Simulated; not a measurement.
# NiHg3: one candidate structure

Where does NiHg3 go from the start given, A15 type (Pm-3n, No. 223)?

Computed with an electronic-structure code (DFT PBE, scalar-relativistic, plane waves, PAW, unless a step's input says otherwise).

1 further run of the same task is left out (it didn't finish).

## 1. The structure to begin with

It takes space group Pm-3n (No. 223, cubic). Conventional cell: a = 5.605 Å, b = 5.605 Å, c = 5.605 Å, α = 90.00°, β = 90.00°, γ = 90.00°. Ni (site symmetry m-3) is surrounded by 12 Hg at 3.13 Å. Hg (site symmetry -4m2) is surrounded by 2 Hg at 2.80 Å and 4 Ni at 3.13 Å.

Coordinates:

```
CELL_PARAMETERS angstrom
5.60475 0.00000 0.00000
0.00000 5.60475 0.00000
0.00000 0.00000 5.60475
ATOMIC_POSITIONS crystal
Ni 0.00000 0.00000 0.00000
Ni 0.50000 0.50000 0.50000
Hg 0.00000 0.50000 0.25000
Hg 0.00000 0.50000 0.75000
Hg 0.25000 0.00000 0.50000
Hg 0.75000 0.00000 0.50000
Hg 0.50000 0.75000 0.00000
Hg 0.50000 0.25000 0.00000
```

## 2. A first look at the start

The input, input.yaml:

```yaml
crystal:
  lattice:
    - [5.6047452433, 0.0, 0.0]
    - [0.0, 5.6047452433, 0.0]
    - [0.0, 0.0, 5.6047452433]
  atoms:
    - { symbol: Ni, position: [0.0, 0.0, 0.0], spin: 2.0 }
    - { symbol: Ni, position: [0.5, 0.5, 0.5], spin: 2.0 }
    - { symbol: Hg, position: [0.0, 0.5, 0.25] }
    - { symbol: Hg, position: [0.0, 0.5, 0.75] }
    - { symbol: Hg, position: [0.25, 0.0, 0.5] }
    - { symbol: Hg, position: [0.75, 0.0, 0.5] }
    - { symbol: Hg, position: [0.5, 0.75, 0.0] }
    - { symbol: Hg, position: [0.5, 0.25, 0.0] }
basis:
  ecutwfc: 420
kpoints:
  mp_grid: { grid: [4, 4, 4] }
hamiltonian:
  xc: pbe
scf:
  occupations: { method: gaussian, width: 0.1 }
  lower_state_search: "off"
output:
  forces: true
  stress: true
  eigenvalues: true
  populations: true
magnetization:
  spin_polarized: true
```

Launch:

```
$ dft run input.yaml --threads 1 --pin off --max-ram 2560MiB --backend cpu --events-out ev --progress --plain --runs-dir out
```

Log, cut to the lines that bear on the results:

```text
Warning: RAYON_NUM_THREADS=1 ignored (pool sized by the plan → 1); use --threads N
[...]
Pseudopotentials: kind: paw
Pseudopotential: Ni, paw, valence charge 18, recommended cutoff 420 eV (normal), Ni.paw
Pseudopotential: Hg, paw, valence charge 20, recommended cutoff 420 eV (normal), Hg.paw
Functional definition: PBE
[...]
Crystal: 8 atoms, lattice volume = 176.063 Å³
Basis set: ecut = 420 eV, 3407 PW (Γ), exchange–correlation on 80×80×80 points (8 copies of the dense FFT grid, shifted against one another)
Bands: 96, of which v1, the nominal top of the filled ones, is band 78 counted from 1 (77 counted from 0)
Symmetry: 48 space group operations
Space group: Pm-3n (ITA 223), of the structure as read, at distance tolerance 5.6e-5 Å
[...]
  atom   6  Hg     0.00000000     0.00000000     0.00000000
  atom   7  Hg     0.00000000    -0.00000000     0.00000000
  atom   8  Hg    -0.00000000     0.00000000     0.00000000
[...]
--- Stress (GPa, compression-positive) ---
       -3.604685      -0.000000       0.000000
        0.000000      -3.604685       0.000000
        0.000000       0.000000      -3.604685
  P = ⅓ Tr σ = -3.6047 GPa (-36.047 kbar)
--- Band table (eV; the first three rows and the last of 20) ---
[...]
--- Löwdin populations: 8 sites ---
  site symbol       q [e]    m [muB]
     0     Ni     18.1215     0.2342
     1     Ni     18.1215     0.2342
     2     Hg     19.5486     0.0009
     3     Hg     19.5486     0.0009
     4     Hg     19.5486     0.0009
     5     Hg     19.5486     0.0009
     6     Hg     19.5486     0.0009
     7     Hg     19.5486     0.0009
  spilling = 0.015804 (of n_electrons = 156.000000)
```

It took 17 s on 1 thread of Intel Xeon 6975P-C (Granite Rapids), shared host; peak memory 0.66 GiB.

Site by site:

| atom | moment in the atom's sphere (μB) | Löwdin electrons |
| --- | --- | --- |
| Ni1 | 0.24 | 18.12 |
| Ni2 | 0.24 | 18.12 |
| Hg3 | 0.00 | 19.55 |
| Hg4 | 0.00 | 19.55 |
| Hg5 | 0.00 | 19.55 |
| Hg6 | 0.00 | 19.55 |
| Hg7 | 0.00 | 19.55 |
| Hg8 | 0.00 | 19.55 |

The Löwdin counts miss 2.47 of the 156 electrons, which the atomic orbitals do not span, so they are no charges.

From the probe: pressure -3.6 GPa, largest force 0.00 eV/Å, gap on this mesh none (metal). By this gap the next run takes a mesh of 8×8×8.

## 3. Relaxing cell and atoms

input.yaml: that of step 2 with these lines changed.

```diff
@@ -6,4 +6,4 @@
   atoms:
-    - { symbol: Ni, position: [0.0, 0.0, 0.0], spin: 2.0 }
-    - { symbol: Ni, position: [0.5, 0.5, 0.5], spin: 2.0 }
+    - { symbol: Ni, position: [0.0, 0.0, 0.0], spin: 0.27 }
+    - { symbol: Ni, position: [0.5, 0.5, 0.5], spin: 0.27 }
     - { symbol: Hg, position: [0.0, 0.5, 0.25] }
@@ -17,3 +17,3 @@
 kpoints:
-  mp_grid: { grid: [4, 4, 4] }
+  mp_grid: { grid: [8, 8, 8] }
 hamiltonian:
@@ -22,3 +22,2 @@
   occupations: { method: gaussian, width: 0.1 }
-  lower_state_search: "off"
 output:
@@ -30 +29,6 @@
   spin_polarized: true
+relax:
+  adjacent_minimum: "off"
+  f_tol: 0.01
+  max_steps: 80
+  cell: { stress_tol: 0.05 }
```

Launch:

```
$ dft run input.yaml --threads 1 --pin off --max-ram 2560MiB --backend cpu --events-out ev --progress --plain --runs-dir out
```

Log:

```text
Warning: RAYON_NUM_THREADS=1 ignored (pool sized by the plan → 1); use --threads N
Engine: dft, x86_64-unknown-linux-gnu
[... 4 set-up lines as earlier in the session ...]
  parameter kappa = 0.804
  parameter beta = 0.06672455060314922
  exchange = pbe_x(kappa = kappa, mu = beta*pi^2/3)
  correlation = pbe_c(beta = beta)
Crystal: 8 atoms, lattice volume = 176.063 Å³
Basis set: ecut = 420 eV, 3407 PW (Γ), exchange–correlation on 80×80×80 points (8 copies of the dense FFT grid, shifted against one another)
Bands: 94, of which v1, the nominal top of the filled ones, is band 78 counted from 1 (77 counted from 0)
[... 2 set-up lines as earlier in the session ...]
Magnetic group: BNS 223.104 (UNI 1606), of the structure as read, at distance tolerance 5.6e-5 Å
k-points: 35 of 512
Non-local potential: Ni, projectors of the file, l = 0: 3, l = 1: 2, l = 2: 3, l = 3: 1
Non-local potential: Hg, projectors of the file, l = 0: 3, l = 1: 2, l = 2: 2, l = 3: 1
PAW form: soft (Blöchl's): semilocal exchange-correlation on the pseudo side does not see the compensation charge
PAW one-centre angular grid: Ni, 590 points (default); XC on 64 Gauss nodes
PAW one-centre angular grid: Hg, 590 points (default); XC on 64 Gauss nodes
Initial density: superposition of atomic densities (chi_scale 0.1, normalization cell)
Starting moments: Σ|m| = 0.54 μB on 2 of 8 sites
Initial wavefunctions: pseudopotential atomic-orbital guess
Functional: x = pbe(κ = 0.804, μ = 0.2195149727645171), c = pbe(β = 0.06672455060314922)
SCF iter   1: F=—  HF=-94553.275754 eV  |F-HF|=—  |Δ(HF+E_count)|=         —  Δρ=5.08e-2 (↑4.72e-2 ↓5.08e-2)  dr2=1.78e1  dr2_m=8.30e-3  M=0.346 μB ∫|m|=0.481 μB  β_m=0.30  ethr=3.10e-3  ⟨swp⟩=5.1  Hψ=20845  notcnv=0  defer=95
Mixer restart at iter 1: flushing history
preconditioner: auto → Kerker (q_TF=auto, 2.674 Å⁻¹)  [metal: Δε(μ)=0.014 eV  Ē_g=9.307 eV  σ=0.100 eV  W_gap=0.08  n_scr=56 (ndim 8)  ℏωp=26.8 eV  f_vac=0.000  D(μ)=5.06/eV (n_scr^D=32)]
spin=Collinear: Kerker preconditioning applied to the charge; magnetization (m = ρ↑ − ρ↓) channel mixes plain (no charge-response kernel on spin).
SCF iter   2: F=—  HF=-94556.207794 eV  |F-HF|=—  |Δ(HF+E_count)|=    2.93e0  Δρ=1.68e-2 (↑1.54e-2 ↓1.68e-2)  dr2=3.95e0  dr2_m=2.99e-3  M=0.386 μB ∫|m|=0.495 μB  β_m=0.37  ethr=3.10e-3  ⟨swp⟩=2.7  Hψ=13220  notcnv=0  defer=593
SCF iter   3: F=—  HF=-94556.799826 eV  |F-HF|=—  |Δ(HF+E_count)|=   5.92e-1  Δρ=2.00e-2 (↑1.61e-2 ↓2.00e-2)  dr2=3.89e0  dr2_m=7.67e-3  M=0.316 μB ∫|m|=0.437 μB  β_m=0.38  ethr=2.53e-3  ⟨swp⟩=2.0  Hψ=8069  notcnv=0  defer=598
SCF iter   4: F=—  HF=-94556.895193 eV  |F-HF|=—  |Δ(HF+E_count)|=   9.54e-2  Δρ=8.08e-3 (↑8.08e-3 ↓6.19e-3)  dr2=3.35e-1  dr2_m=6.42e-3  M=0.263 μB ∫|m|=0.371 μB  β_m=0.72  ethr=2.49e-3  ⟨swp⟩=2.9  Hψ=8179  notcnv=0  defer=600
SCF iter   5: F=—  HF=-94556.911717 eV  |F-HF|=—  |Δ(HF+E_count)|=   1.65e-2  Δρ=5.34e-3 (↑5.34e-3 ↓4.30e-3)  dr2=9.56e-2  dr2_m=4.79e-4  M=0.251 μB ∫|m|=0.329 μB  β_m=0.86  ethr=2.15e-4  ⟨swp⟩=2.0  Hψ=11781  notcnv=0  defer=608
SCF iter   6: F=—  HF=-94556.939336 eV  |F-HF|=—  |Δ(HF+E_count)|=         —  Δρ=1.67e-3 (↑1.67e-3 ↓1.05e-3)  dr2=3.53e-3  dr2_m=2.53e-3  M=0.211 μB ∫|m|=0.273 μB  β_m=0.86  ethr=6.13e-5  ⟨swp⟩=2.1  Hψ=9068  notcnv=0  defer=610
Mixer restart at iter 6: flushing history
SCF iter   7: F=—  HF=-94556.939998 eV  |F-HF|=—  |Δ(HF+E_count)|=   6.62e-4  Δρ=2.28e-3 (↑3.49e-4 ↓2.28e-3)  dr2=8.02e-3  dr2_m=1.94e-3  M=0.181 μB ∫|m|=0.235 μB  β_m=0.86  ethr=2.26e-6  ⟨swp⟩=2.0  Hψ=12677  notcnv=0  defer=610
SCF iter   8: F=—  HF=-94556.941366 eV  |F-HF|=—  |Δ(HF+E_count)|=   1.37e-3  Δρ=2.25e-3 (↑2.25e-3 ↓1.43e-3)  dr2=1.35e-2  dr2_m=2.89e-4  M=0.181 μB ∫|m|=0.231 μB  β_m=0.27  ethr=2.26e-6  ⟨swp⟩=2.0  Hψ=11990  notcnv=0  defer=608
SCF iter   9: F=—  HF=-94556.938879 eV  |F-HF|=—  |Δ(HF+E_count)|=   2.49e-3  Δρ=7.43e-4 (↑7.43e-4 ↓5.76e-4)  dr2=1.83e-4  dr2_m=6.74e-4  M=0.159 μB ∫|m|=0.205 μB  β_m=0.26  ethr=2.26e-6  ⟨swp⟩=2.0  Hψ=11716  notcnv=0  defer=608
SCF iter  10: F=—  HF=-94556.938893 eV  |F-HF|=—  |Δ(HF+E_count)|=   1.43e-5  Δρ=7.74e-4 (↑7.74e-4 ↓3.10e-4)  dr2=2.51e-4  dr2_m=4.43e-4  M=0.135 μB ∫|m|=0.174 μB  β_m=0.59  ethr=1.17e-7  ⟨swp⟩=2.0  Hψ=7643  notcnv=0  defer=609
SCF iter  11: F=—  HF=-94556.938971 eV  |F-HF|=—  |Δ(HF+E_count)|=   7.83e-5  Δρ=4.58e-4 (↑4.58e-4 ↓1.81e-4)  dr2=1.76e-4  dr2_m=1.48e-4  M=0.097 μB ∫|m|=0.125 μB  β_m=0.95  ethr=1.17e-7  ⟨swp⟩=2.0  Hψ=9755  notcnv=0  defer=610
SCF iter  12: F=—  HF=-94556.939003 eV  |F-HF|=—  |Δ(HF+E_count)|=   3.16e-5  Δρ=4.47e-4 (↑6.78e-5 ↓4.47e-4)  dr2=2.02e-4  dr2_m=1.03e-4  M=0.064 μB ∫|m|=0.082 μB  β_m=0.80  ethr=1.13e-7  ⟨swp⟩=2.0  Hψ=10123  notcnv=0  defer=610
SCF iter  13: F=—  HF=-94556.939029 eV  |F-HF|=—  |Δ(HF+E_count)|=   2.60e-5  Δρ=2.28e-4 (↑1.33e-4 ↓2.28e-4)  dr2=1.80e-4  dr2_m=3.87e-6  M=0.020 μB ∫|m|=0.026 μB  β_m=0.99  ethr=1.13e-7  ⟨swp⟩=2.0  Hψ=9727  notcnv=0  defer=610
SCF iter  14: F=—  HF=-94556.939028 eV  |F-HF|=—  |Δ(HF+E_count)|=   5.83e-7  Δρ=5.39e-5 (↑5.39e-5 ↓2.59e-5)  dr2=2.65e-6  dr2_m=2.18e-6  M=0.012 μB ∫|m|=0.016 μB  β_m=0.92  ethr=1.13e-7  ⟨swp⟩=2.0  Hψ=7350  notcnv=0  defer=610
SCF iter  15: F=—  HF=-94556.938968 eV  |F-HF|=—  |Δ(HF+E_count)|=   6.07e-5  Δρ=2.55e-5 (↑2.55e-5 ↓1.92e-5)  dr2=1.59e-7  dr2_m=7.80e-7  M=0.005 μB ∫|m|=0.007 μB  β_m=0.96  ethr=1.70e-9  ⟨swp⟩=2.1  Hψ=10925  notcnv=0  defer=610
SCF iter  16: F=—  HF=-94556.938968 eV  |F-HF|=—  |Δ(HF+E_count)|=   1.26e-7  Δρ=1.16e-5 (↑2.43e-6 ↓1.16e-5)  dr2=2.02e-7  dr2_m=6.37e-8  M=-0.002 μB ∫|m|=0.003 μB  β_m=0.98  ethr=1.02e-10  ⟨swp⟩=3.0  Hψ=12409  notcnv=0  defer=610
SCF iter  17: F=—  HF=-94556.938968 eV  |F-HF|=—  |Δ(HF+E_count)|=   3.47e-8  Δρ=4.13e-6 (↑4.13e-6 ↓8.27e-7)  dr2=2.12e-8  dr2_m=7.80e-9  M=-0.001 μB ∫|m|=0.001 μB  β_m=0.94  ethr=1.02e-10  ⟨swp⟩=2.0  Hψ=9622  notcnv=0  defer=610
SCF iter  18: F=—  HF=-94556.938968 eV  |F-HF|=—  |Δ(HF+E_count)|=   1.72e-9  Δρ=1.60e-6 (↑1.27e-6 ↓1.60e-6)  dr2=5.29e-10  dr2_m=3.19e-9  M=-0.000 μB ∫|m|=0.000 μB  β_m=0.97  ethr=1.36e-11  ⟨swp⟩=2.0  Hψ=9428  notcnv=0  defer=610
SCF iter  19: F=—  HF=-94556.938968 eV  |F-HF|=—  |Δ(HF+E_count)|=  7.42e-10  Δρ=5.83e-7 (↑2.52e-7 ↓5.83e-7)  dr2=1.07e-9  dr2_m=4.55e-11  M=0.000 μB ∫|m|=0.000 μB  β_m=0.86  ethr=1.00e-12  ⟨swp⟩=2.5  Hψ=11840  notcnv=0  defer=610
SCF iter  20: F=-94556.938968 eV  HF=-94556.938968 eV  |F-HF|=1.02e-10  |Δ(HF+E_count)|=  2.91e-11  Δρ=1.69e-7 (↑1.10e-7 ↓1.69e-7)  dr2=1.35e-10  dr2_m=1.46e-12  M=0.000 μB ∫|m|=0.000 μB  ethr=1.00e-12  ⟨swp⟩=7.7  Hψ=24239  notcnv=0
WARN: the starting moments were not kept: the SCF closed with an absolute magnetisation of 3.7e-5 μB, where they sum to 0.54 μB in size (2 sites). That is at most 0.1 of that sum. Measured as dr2_m measures the in/out step, that magnetisation stands 1.3e-9 eV from none, at or under the dr2_threshold of 1.0e-7 eV: it is no larger than a step whose dr2_m would equal this threshold. The system may hold no moment; this SCF shows only that its start led to no more than that. To try another start: raise the starting moments (crystal.atoms[].spin, magnetization.per_species, magnetization.initial_magnetization, or on a non-collinear deck that types none of these the spinor_matrix: blocks that start its atoms; where the total moment is fixed, keep their sum and leave initial_magnetization as it is; typed ones take the place of any that the run laid by itself, positive ones on a crystal's lanthanoids without a Hubbard term where scf.initial_density.shell_occupations: [] is typed) or, if the notice of its spin-set hold's release reads "site moments contracting" or "site moments show no strong build", lengthen the hold (scf.mixing.spin_hold: { on: { confirm: 4 } }). Each may lead to a state that holds a moment. A second SCF, from the converged charge density, with the starting moments and any scf.initial_density.shell_occupations laid on it anew, would have followed, and was not run: the deck does not ask for one (magnetization.retry_lost_moments is false, the default). To let it run, set magnetization.retry_lost_moments: true and run the deck again, where that key's refused combinations let it; where memory then withholds it, that run's warning says so.
SCF 1 converged in 20 iterations: F = -94556.938968 eV  dr2 = 1.35e-10
relax step   1: F+E_penalty+E_count = -94556.93896777 eV  Δ(F+E_penalty+E_count) = +0.000e0 eV  max|allowed force component| = 2.613e-17 eV/Å  Δτ_max = 0.0000 Å  P = -3.663 GPa  Ω = 176.063 Å³  (20 SCF iters, dr2 threshold 1.00e-7 eV, accepted)
[... 23 lines left out ...]
relax step   2: F+E_penalty+E_count = -94557.09478589 eV  Δ(F+E_penalty+E_count) = -1.558e-1 eV  max|allowed force component| = 8.919e-17 eV/Å  Δτ_max = 0.0000 Å  P = +1.377 GPa  Ω = 159.696 Å³  energy of the carried Pulay correction = +5.748e-3 eV  (12 SCF iters, dr2 threshold 8.00e-7 eV, accepted)
[... 18 lines left out ...]
relax step   3: F+E_penalty+E_count = -94557.10664465 eV  Δ(F+E_penalty+E_count) = -1.186e-2 eV  max|allowed force component| = 5.884e-17 eV/Å  Δτ_max = 0.0000 Å  P = -0.294 GPa  Ω = 163.856 Å³  energy of the carried Pulay correction = +4.234e-3 eV  (10 SCF iters, dr2 threshold 8.00e-7 eV, accepted)
[... 15 lines left out ...]
relax step   4: F+E_penalty+E_count = -94557.10765528 eV  Δ(F+E_penalty+E_count) = -1.011e-3 eV  max|allowed force component| = 3.932e-17 eV/Å  Δτ_max = 0.0000 Å  P = -0.005 GPa  Ω = 163.078 Å³  energy of the carried Pulay correction = +4.515e-3 eV  (9 SCF iters, dr2 threshold 2.16e-7 eV, accepted)
[... 18 lines left out ...]
relax step   5: F+E_penalty+E_count = -94557.10257712 eV  Δ(F+E_penalty+E_count) = +5.078e-3 eV  max|allowed force component| = 5.392e-17 eV/Å  Δτ_max = 0.0000 Å  P = +0.005 GPa  Ω = 163.078 Å³  stress off target by 4.69e-3 GPa  SCF on the basis re-selected at this cell (its energy is not comparable with the rows above)  (12 SCF iters)
basis re-selected at this cell: Δ(F+E_penalty+E_count) = +5.078e-3 eV, ΔP = +0.010 GPa vs the last step (what re-selecting the basis moved, of the pressure what is left beyond the Pulay correction that the steps carried, after the strain that the cell walked since its last selection, with what the two solves' SCF thresholds leave and, on support functions, any second-order correction that the steps lacked; it is no measure of the basis error at this ecutwfc). This SCF's stress stands 4.69e-3 GPa from its target on what of the cell is left free (relax.cell.stress_tol is 5.00e-2 GPa) and its largest allowed force component is 5.39e-17 eV/Å (relax.f_tol is 1.00e-2 eV/Å): within both
SCF converged after 12 iterations
Magnetization: 0.0000 μB (78.0000 up, 78.0000 down)
Absolute magnetization: 0.0000 μB (∫|ρ↑−ρ↓|, with the PAW one-centre terms)
Spin contamination: 0.0000 ħ² per cell (⟨S²⟩ above its minimum at these occupations)
Per-site moments (μB) at R_I (Å): [(3.830569091571215e-7, 1.259836066700797), (3.830569093459611e-7, 1.2598360667007968), (-7.188409265265387e-10, 1.1268316342595763), (-7.188409428374315e-10, 1.1268316342595763), (-7.188407697343317e-10, 1.1268316342595763), (-7.188410263317547e-10, 1.1268316342595763), (-7.188412682560444e-10, 1.1268316342595763), (-7.188413046219569e-10, 1.1268316342595763)]
Free energy (F): -94557.102577 eV
Harris-Foulkes:  -94557.102577 eV  (|F-HF|=0.00e0)
Internal energy: -94557.080546 eV  (E = F + TS)
E sigma→0 (E₀):  -94557.091561 eV
Entropy (-TS):   -0.022031 eV (-2.754 meV/atom)
Fermi energy:    15.371957 eV
--- Per-component energies (eV) ---
  E_band       = -2911.113805
  E_kinetic    = 4189.627347
  E_local      = -22521.536537  (includes V_loc(G=0)·N_el)
  E_nonlocal   = 1729.791897
  E_hartree    = 9609.691647
  E_xc         = -1488.876992
  E_vxc        = -1788.211126  (∫ρ·V_xc dr)
  E_paw        = -62947.826513  (= ΣΔE_a)
  E_vpaw       = -3740.175315  (= ΣTr[D̂ρ^β])
  E_aug_tail   = 0.006463  (compensation charges beyond the density's cutoff)
  E_ewald      = -23127.957858
  E_smearing   = -0.022031  (= −TS)
  E_closure    = -0.000000  (closes the sum)
  Σ components = -94557.102577   (vs F -94557.102577, Δ=0.00e0)
--- Forces (eV/Å), atoms counted from 1 ---
  atom   1  Ni    -0.00000000     0.00000000    -0.00000000
  atom   2  Ni     0.00000000     0.00000000     0.00000000
  atom   3  Hg    -0.00000000     0.00000000    -0.00000000
  atom   4  Hg     0.00000000    -0.00000000     0.00000000
  atom   5  Hg     0.00000000    -0.00000000     0.00000000
  atom   6  Hg    -0.00000000     0.00000000    -0.00000000
  atom   7  Hg    -0.00000000    -0.00000000     0.00000000
  atom   8  Hg     0.00000000     0.00000000    -0.00000000
  max |Σ_I F_I| component: 4.51e-17 eV/Å
--- Stress (GPa, compression-positive) ---
        0.004689      -0.000000      -0.000000
       -0.000000       0.004689      -0.000000
       -0.000000      -0.000000       0.004689
  P = ⅓ Tr σ = 0.0047 GPa (0.047 kbar)
--- Band table (eV; the first three rows and the last of 70) ---
  k-point 0 ↑: bands = ["-99.6394", "-99.6388", "-99.6388", "-99.6329", "-99.6329", "-99.6329", "-86.6838", "-86.6838", "-48.2156", "-48.2156", "-48.2099", "-48.0652", "-48.0652", "-48.0652", "-48.0604", "-48.0604", "-48.0604", "-48.0511", "-48.0511", "-48.0511", "-48.0470", "-48.0470", "-48.0470", "-48.0432", "-48.0432", "-48.0432", "-47.1215", "-47.1215", "-47.1215", "-47.1215", "-47.1215", "-47.1215", "5.8078", "6.4595", "6.4595", "7.1368", "7.2111", "7.2111", "7.2111", "7.7729", "7.7729", "7.7729", "7.9124", "7.9306", "8.2801", "8.2801", "8.2848", "8.2848", "8.2848", "8.8692", "8.8692", "8.8692", "9.1405", "9.1405", "9.2675", "9.2675", "9.2675", "9.3064", "9.3064", "9.3064", "9.3149", "9.3149", "9.3149", "11.6328", "11.6328", "13.4858", "13.4858", "13.4858", "14.3975", "14.3975", "14.4972", "14.4972", "14.4972", "14.6252", "14.6252", "14.6252", "14.9639", "15.3518", "15.3518", "17.7405", "17.7405", "18.3046", "18.3046", "18.3046", "19.3327", "19.8071", "19.8071", "19.8071", "20.4218", "20.4218", "20.4218", "22.6141", "23.6333", "23.6333"]
[... 3 lines left out ...]
--- Relaxed structure (4 steps of the walk, 4 accepted, 1 SCFs on fresh bases) ---
  F+E_penalty+E_count = -94557.10257712 eV   max|allowed force component| = 5.392e-17 eV/Å   (the final SCF, on the basis selected at the relaxed cell)
  cell:  # Å, volume = 163.0779 Å³
    - [5.463426105500977, -2.471610095296953e-33, 1.2197556314452495e-33]
    - [-3.498772732303478e-33, 5.463426105500977, 6.419766481290786e-35]
    - [-2.5679065925163143e-34, 6.419766481290786e-35, 5.463426105500977]
  atoms:
    - { symbol: Ni, position: [-2.088818723360287e-34, -3.2393804342140893e-35, -2.246089748584907e-35] }
    - { symbol: Ni, position: [0.5, 0.5, 0.5] }
    - { symbol: Hg, position: [5.098444757993036e-35, 0.5, 0.25] }
    - { symbol: Hg, position: [5.098444757993036e-35, 0.5, 0.75] }
    - { symbol: Hg, position: [0.25, -1.1686825544429829e-34, 0.5] }
    - { symbol: Hg, position: [0.75, -1.4550366259757203e-34, 0.5] }
    - { symbol: Hg, position: [0.5, 0.75, 1.1633134156017541e-36] }
    - { symbol: Hg, position: [0.5, 0.25, 4.4742823676989555e-37] }
--- Löwdin populations: 8 sites ---
  site symbol       q [e]    m [muB]
     0     Ni     18.1539     0.0000
     1     Ni     18.1539     0.0000
     2     Hg     19.5114     0.0000
     3     Hg     19.5114     0.0000
     4     Hg     19.5114     0.0000
     5     Hg     19.5114     0.0000
     6     Hg     19.5114     0.0000
     7     Hg     19.5114     0.0000
  spilling = 0.016820 (of n_electrons = 156.000000)
```

Wall time 4.8 min (1 thread of Intel Xeon 6975P-C (Granite Rapids), shared host); peak memory 1.1 GiB.

Relaxation path:

```csv
step,energy from step 1 (eV/cell),largest force component (eV/Å),pressure (GPa),volume (Å³)
1,0.0000,0.0000,-3.66,176.06
2,-0.1558,0.0000,1.38,159.70
3,-0.1677,0.0000,-0.29,163.86
4,-0.1687,0.0000,-0.01,163.08
5,-0.1636,0.0000,0.00,163.08
```

Step 1 is the start. Step 5 repeats the geometry before it on a plane-wave basis chosen anew for that cell, so its energy need not be comparable with the rows above.

|  | before | after | change |
| --- | --- | --- | --- |
| a (Å) | 5.605 | 5.463 | -2.5 % |
| b (Å) | 5.605 | 5.463 | -2.5 % |
| c (Å) | 5.605 | 5.463 | -2.5 % |
| volume (Å³/atom) | 22.01 | 20.38 | -7.4 % |
| shortest distance (Å) | 2.802 | 2.732 | -2.5 % |
| space group (0.01 Å) | Pm-3n | Pm-3n | same |

Forces and stress were held to the start's 48 operations: a distortion of lower symmetry was not tested.

Site by site:

| atom | Löwdin electrons |
| --- | --- |
| Ni1 | 18.15 |
| Ni2 | 18.15 |
| Hg3 | 19.51 |
| Hg4 | 19.51 |
| Hg5 | 19.51 |
| Hg6 | 19.51 |
| Hg7 | 19.51 |
| Hg8 | 19.51 |

The Löwdin counts miss 2.62 of the 156 electrons, which the atomic orbitals do not span, so they are no charges.

(Part 1 of 2 ends here.)
